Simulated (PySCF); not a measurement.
# C2H4F3O2P: excited-state relaxation

Wanted: excited-state relaxation for C2H4F3O2P (`C[P@](=O)(O)C(F)(F)F`).

Programs: PySCF 2.14.0, with routines of our own; each step states its level. All values are computed. Atoms count from 0.

## 1. The system as given

12 atoms, charge 0, multiplicity 1; geometry from: GFN2-xTB.

## 2. Relaxing the molecule at HF/6-31G*

What the job is given:

```
{"job": {"xc": "HF", "basis": "6-31G*", "grid": 1, "kind": "geom"}, "charge": 0, "multiplicity": 1}
C     -1.388214    -0.689204     0.388761
P     -0.027616     0.511682     0.419411
O      0.423876     1.069161     1.689484
O     -0.435685     1.618440    -0.657531
C      1.361123    -0.389337    -0.495079
F      2.383994     0.442922    -0.704578
F      0.981216    -0.862328    -1.687454
F      1.814880    -1.429794     0.207407
H     -1.639543    -0.950461    -0.634799
H     -2.245128    -0.233719     0.879277
H     -1.088349    -1.575981     0.942334
H     -0.139354     2.487933    -0.373259
```

Run with:

```console
OMP_NUM_THREADS=1 python excited_run.py task.json out
```

This one command runs all jobs of the session in turn.

What it wrote:

```text
step   0  E = -866.87146997  max force = 0.014865
step   1  E = -866.87149764  max force = 0.006810
step   2  E = -866.87315381  max force = 0.006768
step   3  E = -866.87355563  max force = 0.003562
step   4  E = -866.87361493  max force = 0.001585
step   5  E = -866.87363472  max force = 0.000449
step   6  E = -866.87366319  max force = 0.001907
step   7  E = -866.87367890  max force = 0.001708
step   8  E = -866.87368368  max force = 0.000574
step   9  E = -866.87368473  max force = 0.000065
optimisation converged
```

Wall time 37 s (1 thread of Arm Neoverse V1, shared host); peak memory 0.53 GiB.

Relaxation path:

| step | energy from step 0 (eV) | largest force component (eV/Å) |
| --- | --- | --- |
| 0 | 0.0000 | 0.7644 |
| 1 | -0.0008 | 0.3502 |
| 2 | -0.0458 | 0.3480 |
| 3 | -0.0568 | 0.1832 |
| 4 | -0.0584 | 0.0815 |
| 5 | -0.0589 | 0.0231 |
| 6 | -0.0597 | 0.0981 |
| 7 | -0.0601 | 0.0878 |
| 8 | -0.0602 | 0.0295 |
| 9 | -0.0603 | 0.0033 |

Distances of close pairs at the start and the end, largest changes first:

| bond | before (Å) | after (Å) | change (Å) |
| --- | --- | --- | --- |
| P1–C4 | 1.891 | 1.856 | -0.036 |
| C0–P1 | 1.815 | 1.795 | -0.020 |
| C4–F5 | 1.335 | 1.319 | -0.016 |
| C4–F7 | 1.335 | 1.321 | -0.014 |
| C4–F6 | 1.338 | 1.325 | -0.013 |
| O3–H11 | 0.962 | 0.953 | -0.009 |
| C0–H10 | 1.088 | 1.083 | -0.004 |
| C0–H9 | 1.087 | 1.084 | -0.004 |

The final coordinates are the input of the step that follows.

| at the end point | value |
| --- | --- |
| point group (found at 0.08 Å tolerance) | C1 |
| rotational constants (GHz, main isotopes) | 2.414, 1.481, 1.439 |
| dipole moment (D) | 2.94 |

## 3. Excited-state relaxation: TDDFT HF/6-31G*

What the job is given:

```
{"job": {"kind": "xopt", "state": "S1", "method": "TDDFT", "freq": false, "xc": "HF", "basis": "6-31G*", "grid": 1}, "charge": 0, "multiplicity": 1}
C     -1.402053    -0.593694     0.430305
P      0.020175     0.500623     0.412428
O      0.516114     1.008136     1.683865
O     -0.380336     1.608809    -0.661294
C      1.323739    -0.450089    -0.504306
F      2.370689     0.311060    -0.757026
F      0.863024    -0.904515    -1.660140
F      1.726564    -1.492103     0.200485
H     -1.700942    -0.863173    -0.574702
H     -2.220651    -0.081150     0.921759
H     -1.165412    -1.489732     0.991523
H      0.051520     2.444640    -0.509449
```

Method: TDDFT HF/6-31G* excited-state geometry optimisation, gas phase.

What it wrote:

```text
final grid: 52920 points
cycle   1  E = -866.5661376513  dE =  1.988e+00  |g| = 1.207e+00  |ddm| = 3.407e+00
cycle   2  E = -866.7441739265  dE = -1.780e-01  |g| = 8.370e-01  |ddm| = 1.482e+00
cycle   3  E = -866.8710282062  dE = -1.269e-01  |g| = 9.308e-02  |ddm| = 6.177e-01
cycle   4  E = -866.8733200451  dE = -2.292e-03  |g| = 3.705e-02  |ddm| = 1.265e-01
cycle   5  E = -866.8736611237  dE = -3.411e-04  |g| = 8.683e-03  |ddm| = 4.107e-02
cycle   6  E = -866.8736826143  dE = -2.149e-05  |g| = 2.039e-03  |ddm| = 1.030e-02
cycle   7  E = -866.8736845919  dE = -1.978e-06  |g| = 5.224e-04  |ddm| = 3.771e-03
cycle   8  E = -866.8736847131  dE = -1.212e-07  |g| = 1.767e-04  |ddm| = 9.646e-04
cycle   9  E = -866.8736847261  dE = -1.300e-08  |g| = 6.408e-05  |ddm| = 3.429e-04
cycle  10  E = -866.8736847277  dE = -1.556e-09  |g| = 1.569e-05  |ddm| = 1.160e-04
cycle  11  E = -866.8736847278  dE = -1.310e-10  |g| = 3.711e-06  |ddm| = 3.825e-05
converged SCF energy = -866.8736847278

vertical S1 at the ground-state geometry: 10.0225 eV
step    E(state)/Eh    max force   excitation/eV  root
  0    -866.50592547   0.156636     9.9615      1
  1    -866.56410018   0.100375     7.7268      1
  2    -866.62555392   0.048499     4.5757      1
  3    -866.63988864   0.034257     1.6563      1
  4    -866.64439153   0.029729     2.2222      1
  5    -866.64566094   0.022384     2.3473      1
  6    -866.64668112   0.017278     2.2061      1
  7    -866.64954454   0.020134     1.5803      1
optimisation not converged (unstable reference)
```

It took 69 s on 1 thread of Arm Neoverse V1, shared host; peak memory 0.65 GiB.

**What went wrong.** The run did not converge. Numbers from the part that failed are no properties of the molecule.

## 4. Excited-state relaxation: UKS HF/6-31G*

The job, as its differences from that of step 3:

```diff
@@ -1,2 +1,2 @@
-{"job": {"kind": "xopt", "state": "S1", "method": "TDDFT", "freq": false, "xc": "HF", "basis": "6-31G*", "grid": 1}, "charge": 0, "multiplicity": 1}
+{"job": {"kind": "xopt", "state": "T1", "method": "UKS", "freq": false, "xc": "HF", "basis": "6-31G*", "grid": 1}, "charge": 0, "multiplicity": 1}
 C     -1.402053    -0.593694     0.430305
```

Level: UKS HF/6-31G* excited-state geometry optimisation, gas phase.

What it wrote:

```text
final grid: 52920 points
cycle   1  E = -866.5661376513  dE =  1.988e+00  |g| = 1.207e+00  |ddm| = 3.407e+00
cycle   2  E = -866.7441739265  dE = -1.780e-01  |g| = 8.370e-01  |ddm| = 1.482e+00
cycle   3  E = -866.8710282062  dE = -1.269e-01  |g| = 9.308e-02  |ddm| = 6.177e-01
cycle   4  E = -866.8733200451  dE = -2.292e-03  |g| = 3.705e-02  |ddm| = 1.265e-01
cycle   5  E = -866.8736611237  dE = -3.411e-04  |g| = 8.683e-03  |ddm| = 4.107e-02
cycle   6  E = -866.8736826143  dE = -2.149e-05  |g| = 2.039e-03  |ddm| = 1.030e-02
cycle   7  E = -866.8736845919  dE = -1.978e-06  |g| = 5.224e-04  |ddm| = 3.771e-03
cycle   8  E = -866.8736847131  dE = -1.212e-07  |g| = 1.767e-04  |ddm| = 9.646e-04
cycle   9  E = -866.8736847261  dE = -1.300e-08  |g| = 6.408e-05  |ddm| = 3.429e-04
cycle  10  E = -866.8736847277  dE = -1.556e-09  |g| = 1.569e-05  |ddm| = 1.160e-04
cycle  11  E = -866.8736847278  dE = -1.310e-10  |g| = 3.711e-06  |ddm| = 3.825e-05
converged SCF energy = -866.8736847278

vertical T1 at the ground-state geometry: 8.0908 eV
step    E(state)/Eh    max force   <S^2>
  0    -866.57243342   0.208317    2.0127
  1    -866.66168421   0.095005    2.0168
  2    -866.71359283   0.040709    2.0209
  3    -866.72999003   0.020841    2.0307
  4    -866.73569201   0.019262    2.0268
  5    -866.73732709   0.008143    2.0251
  6    -866.73809310   0.005506    2.0244
  7    -866.73850036   0.006082    2.0243
  8    -866.73903462   0.004809    2.0245
  9    -866.72358513   0.027134    2.0322
 10    -866.73914302   0.013113    2.0273
 11    -866.74085080   0.007805    2.0259
 12    -866.74145768   0.008177    2.0264
 13    -866.74210847   0.009505    2.0267
 14    -866.74232837   0.009815    2.0262
 15    -866.74262022   0.008227    2.0250
 16    -866.74281982   0.005110    2.0242
 17    -866.74296924   0.003606    2.0237
 18    -866.74302722   0.003430    2.0237
 19    -866.74306470   0.002840    2.0239
 20    -866.74310681   0.001762    2.0242
 21    -866.74313416   0.000849    2.0245
 22    -866.74314271   0.000306    2.0245
optimisation converged
vertical emission -0.4627 eV, adiabatic 3.5522 eV, Stokes shift 8.5535 eV, reorganisation 4.5385 (excited) and 4.0150 eV (ground)
```

It took 3.8 min on 1 thread of Arm Neoverse V1, shared host; peak memory 0.59 GiB.

Warnings kept with the result: 1 SCF or response steps did not converge.

In short:

| quantity | value |
| --- | --- |
| vertical gap at the ground-state geometry, T1 | 8.09 eV |
| adiabatic energy, T1 | 3.55 eV |
| vertical gap at the relaxed geometry, T1 | -0.46 eV |
| difference of the two gaps, T1 | 8.55 eV |
| geometry moved (RMSD), T1 | 0.467 Å |

Bonds of the start that changed most:

| bond | start (Å) | end (Å) |
| --- | --- | --- |
| P1–O2 | 1.456 | 1.754 |
| P1–C4 | 1.856 | 1.921 |
| C0–P1 | 1.795 | 1.824 |
| P1–O3 | 1.594 | 1.615 |
| C4–F7 | 1.321 | 1.329 |
| O3–H11 | 0.953 | 0.951 |

Mulliken spin populations:

| atom | value (e) |
| --- | --- |
| C0 | -0.01 |
| P1 | 0.61 |
| O2 | 1.19 |
| O3 | 0.01 |
| C4 | 0.18 |
| F5 | 0.00 |
| F6 | 0.02 |
| F7 | 0.00 |
| H8 | 0.01 |
| H9 | 0.00 |
| H10 | 0.00 |
| H11 | 0.00 |

## 5. Outcome

| quantity | value |
| --- | --- |
| point group | C1 |
| rotational constants (main isotopes) | 2.41, 1.48, 1.44 GHz |
| vertical gap at the ground-state geometry, T1 (step 4, UKS HF/6-31G*) | 8.09 eV |
| adiabatic energy, T1 (step 4, UKS HF/6-31G*) | 3.55 eV |
| vertical gap at the relaxed geometry, T1 (step 4, UKS HF/6-31G*) | -0.46 eV |
| difference of the two gaps, T1 (step 4, UKS HF/6-31G*) | 8.55 eV |
| runs | 1 failed, 0 ended on unsound input |

The optimisation took 9 steps and gained 0.060 eV; among the close pairs (by a distance rule), P1–C4 changed most, from 1.891 to 1.856 Å. In step 4 the harmonic model is doubtful. Where no frequencies were run, the relaxed excited state may be a saddle. In step 4 the gap at the relaxed geometry is under 0.8 eV (below zero), where a single closed-shell reference fails, so that gap and differences built on it are unreliable. In step 4 (excited-state relaxation), among the bonds P1–O2 changes most, from 1.456 to 1.754 Å.
